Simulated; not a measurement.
# CaHgI3: one candidate of a structure search

Aim: relax a trial structure of CaHgI3 and see where it ends.

Method: DFT PBE, scalar-relativistic, plane waves, PAW.

2 further runs of the same task are left out: 1 that didn't finish, 1 set aside as unsound or not needed.

### Step 1. The system as given

The structure is tetragonal, space group P4/nmm (No. 129). Conventional cell: a = 7.991 Å, b = 7.991 Å, c = 5.651 Å, α = 90.00°, β = 90.00°, γ = 90.00°. Ca (site symmetry -4m2) is surrounded by 12 I at 4.00 Å. Hg (site symmetry 4mm) is surrounded by 6 I at 2.68 to 2.97 Å. I (site symmetry 2/m) is surrounded by 2 Hg at 2.83 Å and 4 Ca at 4.00 Å. Around I (site symmetry 4mm) lie 2 Hg at 2.68 to 2.97 Å and 4 Ca at 4.00 Å.

As a file:

```
CELL_PARAMETERS angstrom
7.99115 0.00000 0.00000
0.00000 7.99115 0.00000
0.00000 0.00000 5.65060
ATOMIC_POSITIONS crystal
Ca 0.00000 0.00000 0.50000
Ca 0.50000 0.50000 0.50000
Hg 0.50000 0.00000 0.02497
Hg 0.00000 0.50000 0.97503
I 0.75000 0.75000 0.00000
I 0.75000 0.25000 0.00000
I 0.50000 0.00000 0.50000
I 0.25000 0.25000 0.00000
I 0.25000 0.75000 0.00000
I 0.00000 0.50000 0.50000
```

Recipe of the guess: perovskite family, tilts a0a0a0, antipolar shifts (P4/nmm, No. 129). The dimensions are guesses.

### Step 2. The guess as it stands, on a coarse mesh

Input file input.yaml:

```yaml
crystal:
  lattice:
    - [7.99115464, 0.0, 0.0]
    - [0.0, 7.99115464, 0.0]
    - [0.0, 0.0, 5.65059964]
  atoms:
    - { symbol: Ca, position: [0.0, 0.0, 0.5] }
    - { symbol: Ca, position: [0.5, 0.5, 0.5] }
    - { symbol: Hg, position: [0.5, 0.0, 0.02496887] }
    - { symbol: Hg, position: [0.0, 0.5, 0.97503113] }
    - { symbol: I, position: [0.75, 0.75, 0.0] }
    - { symbol: I, position: [0.75, 0.25, 0.0] }
    - { symbol: I, position: [0.5, 0.0, 0.5] }
    - { symbol: I, position: [0.25, 0.25, 0.0] }
    - { symbol: I, position: [0.25, 0.75, 0.0] }
    - { symbol: I, position: [0.0, 0.5, 0.5] }
basis:
  ecutwfc: 420
kpoints:
  mp_grid: { grid: [2, 2, 4] }
hamiltonian:
  xc: pbe
scf:
  occupations: { method: gaussian, width: 0.1 }
  lower_state_search: "off"
output:
  forces: true
  stress: true
  eigenvalues: true
```

The run is started by

```
$ dft run input.yaml --threads 1 --pin off --max-ram 2560MiB --backend cpu --events-out ev --progress --plain --runs-dir out
```

Further runs follow: coarse relaxation; full relaxation.

Q: Predict the outcome of this session. Wanted: conventional cell; volume; energy over the elements; gap on the mesh.

**Answer**, as computed:

| quantity | value |
| --- | --- |
| symmetry at the end (tolerance 0.05 Å) | space group Pm-3m (No. 221) |
| conventional cell | a = 5.946 Å, b = 5.946 Å, c = 5.946 Å, α = 90.00°, β = 90.00°, γ = 90.00° |
| volume | 42.05 Å³/atom |
| energy over the elements | -0.45 eV/atom |
| gap on the mesh | none (metal) |

**Reading.** The symmetry goes from space group P4/nmm (No. 129) to space group Pm-3m (No. 221) (read at 0.05 Å; 0.001 Å gives P4/mmm (No. 123)), and the volume per atom grows by 16.5 % from the first guess. A negative formation energy is needed for stability but isn't enough; other structures and compounds were not set against it here. No finished test with a distortion of lower symmetry is shown, so the end may be a saddle point. The runs treat Hg, I without spin-orbit coupling. The final runs have no spin polarisation, so a magnetic state may lie lower.

Wall time of the runs, where recorded: PBE single point (10 atoms), 25 s; PBE cell relaxation (2 runs, 5 to 10 atoms), 1.8 to 2.3 min each. They ran on one thread of Intel Xeon at 2.7 GHz. Each time covers all that its run computed. The hosts were shared, and the program was a development build.
